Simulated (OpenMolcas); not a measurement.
# A workflow on C7H9N (3,4-Dimethylpyridine)

We compute the energy (HF/ANO-XS-MB), then the energy (CASSCF(2,2)/ANO-XS-VDZP), then the energy (CASPT2(2,2)/ANO-XS-VDZP) of C7H9N (3,4-Dimethylpyridine). 

Program for the calculation: OpenMolcas 26.06.

**1. Starting point**

C7H9N: 17 atoms, total charge 0, spin state singlet. As SMILES, `Cc1ccncc1C`. The shape is that of a GFN2-xTB optimisation.

Some bond lengths: C1–C2 1.496 Å, C2–C3 1.389 Å, C3–C4 1.385 Å, C4–N5 1.321 Å, N5–C6 1.321 Å, C2–C7 1.399 Å, C6–C7 1.390 Å, C7–C8 1.496 Å, C1–H9 1.090 Å, C1–H10 1.087 Å, C1–H11 1.089 Å, C3–H12 1.080 Å, C4–H13 1.082 Å, C6–H14 1.083 Å, C8–H15 1.087 Å, C8–H16 1.090 Å. Some angles: C1–C2–C3 121.1°, C1–C2–C7 121.0°, C3–C2–C7 117.9°, C2–C3–C4 119.3°, C3–C4–N5 123.1°, C4–N5–C6 117.7°, N5–C6–C7 124.4°, C2–C7–C6 117.6°, C2–C7–C8 121.5°, C6–C7–C8 121.0°.

**2. A single-point energy at HF/ANO-XS-MB (DKH2) (run 1)**

geom.xyz

```xyz
17

C      0.796230    -1.773760     0.140800
C      0.547840    -0.323350    -0.127280
C      1.528980     0.479230    -0.695710
C      1.259850     1.817770    -0.926520
N      0.102170     2.382630    -0.631810
C     -0.831990     1.621700    -0.089720
C     -0.679280     0.269110     0.189960
C     -1.791130    -0.519660     0.805110
H      0.727860    -1.978830     1.209210
H      1.783090    -2.067980    -0.207200
H      0.049500    -2.387550    -0.361550
H      2.491350     0.063870    -0.956230
H      2.000890     2.471080    -1.368280
H     -1.764880     2.124360     0.135770
H     -2.645000     0.119990     1.012800
H     -2.110010    -1.317430     0.133920
H     -1.465470    -0.981190     1.736730
```

step1.inp

```
&gateway
 coord = geom.xyz
 basis = ANO-XS-MB
 group = NoSym

&seward
 relativistic = R02E00

&scf
 prorbitals = 1 1
```

Run with:

```
$ export MOLCAS_MEM=1860
$ pymolcas step1.inp > step1.log
```

What it wrote:

```text
--- Start Module: gateway ---
[...]
--- Stop Module: gateway /rc=_RC_ALL_IS_WELL_ ---
--- Start Module: seward ---
[...]
      Basis functions           49
--- Stop Module: seward /rc=_RC_ALL_IS_WELL_ ---
[...]
--- Start Module: scf ---
[...]
       Convergence after  12 Iterations
[...]
::    Total SCF energy                               -324.0733042075
[...]
      Total spin, S                                     0.0000000000
[...]
      Total electronic charge=   58.000000
      Total            charge=   -0.000000
[...]
      Dipole Moment (debye):
      Origin of the operator (angstrom)=    0.0977    0.4505   -0.1489
                   X= -3.6010E-02               Y= -1.8921E+00               Z=  4.8392E-01           Total=  1.9533E+00
      Quadrupole Moment (debye*angstrom):
[...]
--- Stop Module: scf /rc=_RC_ALL_IS_WELL_ ---
[...]
```

It took 4.2 s on 1 thread of AMD EPYC 7R43 (Zen 3), shared host; peak memory 0.38 GiB.

**3. The energy at CASSCF(2,2)/ANO-XS-VDZP (DKH2, RICD fitting) (run 2)**

geom.xyz is that of step 2.

step2.inp

```
* C7H9N CASSCF

&GATEWAY
  Coord
  geom.xyz
  Basis
  ANO-XS-MB
  Group
  NoSym

&SEWARD
  Relativistic
  R02E00

&RASSCF
  FileOrb
  $CurrDir/step1.ScfOrb
  Spin
  1
  Nactel
  2 0 0
  Inactive
  28
  Ras2
  2
  OrbListing
  Nothing
>>> COPY $Project.RunFile RUNFIL1
>>> COPY $Project.RasOrb INPORB

&GATEWAY
  Coord
  geom.xyz
  Basis
  ANO-XS-VDZP
  Group
  NoSym
  RICD

&SEWARD
  Relativistic
  R02E00
>>> COPY $Project.RunFile RUNFIL2

&EXPBAS

&RASSCF
  FileOrb
  $Project.ExpOrb
  Spin
  1
  Nactel
  2 0 0
  Inactive
  28
  Ras2
  2
  OrbListing
  Nothing
```

Run with:

```
$ export MOLCAS_MEM=1860
$ pymolcas step2.inp > step2.log
```

What it wrote:

```text
--- Start Module: gateway ---
[...]
--- Stop Module: gateway /rc=_RC_ALL_IS_WELL_ ---
[...]
      Basis functions           49
[...]
      Number of active orbitals                  2
[...]
      Spin quantum number                      0.0
[...]
      Active orbitals                            2
[...]
      Number of CSFs                             3
[...]
      Number of root(s) required                 1
[...]
      Convergence after 20 iterations
[...]
      printout of CI-coefficients larger than  0.05 for root  1
      energy=    -324.086873
      conf/sym  11     Coeff  Weight
             1  20   0.98858 0.97728
             3  02  -0.15072 0.02272
      Natural orbitals and occupation numbers for root  1
      sym 1:   1.954565   0.045435
      ************************************************************************************************************************
      *                                                    Final results                                                     *
[...]
::    RASSCF root number  1 Total energy:   -324.08687349
[...]
      Basis functions          157
[...]
--- Start Module: expbas ---
[...]
--- Stop Module: expbas /rc=_RC_ALL_IS_WELL_ ---
--- Start Module: rasscf ---
[...]
      Convergence after 18 iterations
[...]
      Natural orbitals and occupation numbers for root  1
      sym 1:   1.959050   0.040950
      ************************************************************************************************************************
      *                                                    Final results                                                     *
[...]
::    RASSCF root number  1 Total energy:   -324.92292234
[...]
      Total electronic charge=   58.000000
      Total            charge=   -0.000000
[...]
      Dipole Moment (debye):
      Origin of the operator (angstrom)=    0.0977    0.4505   -0.1489
                   X=  2.1253E-01               Y= -2.7271E+00               Z=  6.0119E-01           Total=  2.8007E+00
      Quadrupole Moment (debye*angstrom):
[...]
--- Stop Module: rasscf /rc=_RC_ALL_IS_WELL_ ---
[...]
```

Run time: 34 s. Hardware: 1 thread of AMD EPYC 7R43 (Zen 3), shared host; peak memory 0.38 GiB.

**4. A single-point energy at CASPT2(2,2)/ANO-XS-VDZP (DKH2, RICD fitting, ipea shift 0.25 Eh, pt2 variant SS) (run 3)**

geom.xyz is that of step 3.

step3.inp

```
* C7H9N CASPT2

&GATEWAY
 Coord
 geom.xyz
 Basis
 ANO-XS-VDZP
 Group
 NoSym
 RICD

&SEWARD
 Relativistic
 R02E00

&RASSCF
 FileOrb
 $CurrDir/step2.RasOrb
 Spin
 1
 Nactel
 2 0 0
 Inactive
 28
 Ras2
 2
 OrbListing
 Nothing

&CASPT2
 Imaginary
 0.2
```

Run with:

```
$ export MOLCAS_MEM=1860
$ pymolcas step3.inp > step3.log
```

What it wrote:

```text
--- Start Module: gateway ---
[...]
--- Stop Module: gateway /rc=_RC_ALL_IS_WELL_ ---
[...]
      Basis functions          157
[...]
--- Start Module: rasscf ---
[...]
      Number of active orbitals                  2
[...]
      Spin quantum number                      0.0
[...]
      Active orbitals                            2
[...]
      Number of CSFs                             3
[...]
      Number of root(s) required                 1
[...]
      Convergence after  4 iterations
[...]
      printout of CI-coefficients larger than  0.05 for root  1
      energy=    -324.922922
      conf/sym  11     Coeff  Weight
             1  20   0.98971 0.97953
             3  02  -0.14309 0.02047
      Natural orbitals and occupation numbers for root  1
      sym 1:   1.959050   0.040950
      ************************************************************************************************************************
      *                                                    Final results                                                     *
[...]
::    RASSCF root number  1 Total energy:   -324.92292234
[...]
      Total electronic charge=   58.000000
      Total            charge=   -0.000000
[...]
      Dipole Moment (debye):
      Origin of the operator (angstrom)=    0.0977    0.4505   -0.1489
                   X=  2.1250E-01               Y= -2.7271E+00               Z=  6.0120E-01           Total=  2.8007E+00
      Quadrupole Moment (debye*angstrom):
[...]
--- Stop Module: rasscf /rc=_RC_ALL_IS_WELL_ ---
[...]
--- Start Module: caspt2 ---
[...]
      E2 (Variational):          -1.0794704396
      Total energy:            -326.0023927755
[...]
      Reference weight:           0.72703
[...]
::    CASPT2 Root  1     Total energy:   -326.00239278
[...]
--- Stop Module: caspt2 /rc=_RC_ALL_IS_WELL_ ---
[...]
```

Run time: 30 s. Hardware: 1 thread of AMD EPYC 7R43 (Zen 3), shared host; peak memory 0.23 GiB.

**5. Results**

| quantity | value |
| --- | --- |
| run 1, HF/ANO-XS-MB: total energy | -324.07330 Eh |
| run 1, HF/ANO-XS-MB: dipole moment | 1.95 D |
| run 1, HF/ANO-XS-MB: HOMO energy | -11.97 eV |
| run 1, HF/ANO-XS-MB: LUMO energy | 1.51 eV |
| run 1, HF/ANO-XS-MB: HOMO–LUMO gap | 13.47 eV |
| run 2, CASSCF(2,2)/ANO-XS-VDZP: total energy | -324.92292 Eh |
| run 2, CASSCF(2,2)/ANO-XS-VDZP: dipole moment (CASSCF density) | 2.80 D |
| run 3, CASPT2(2,2)/ANO-XS-VDZP: total energy | -326.00239 Eh |
| run 3, CASPT2(2,2)/ANO-XS-VDZP: dipole moment (CASSCF density) | 2.80 D |

Mulliken charges (run 3, CASPT2(2,2)/ANO-XS-VDZP) of the CASSCF density run from -0.52 on C1 to +0.18 on H13.
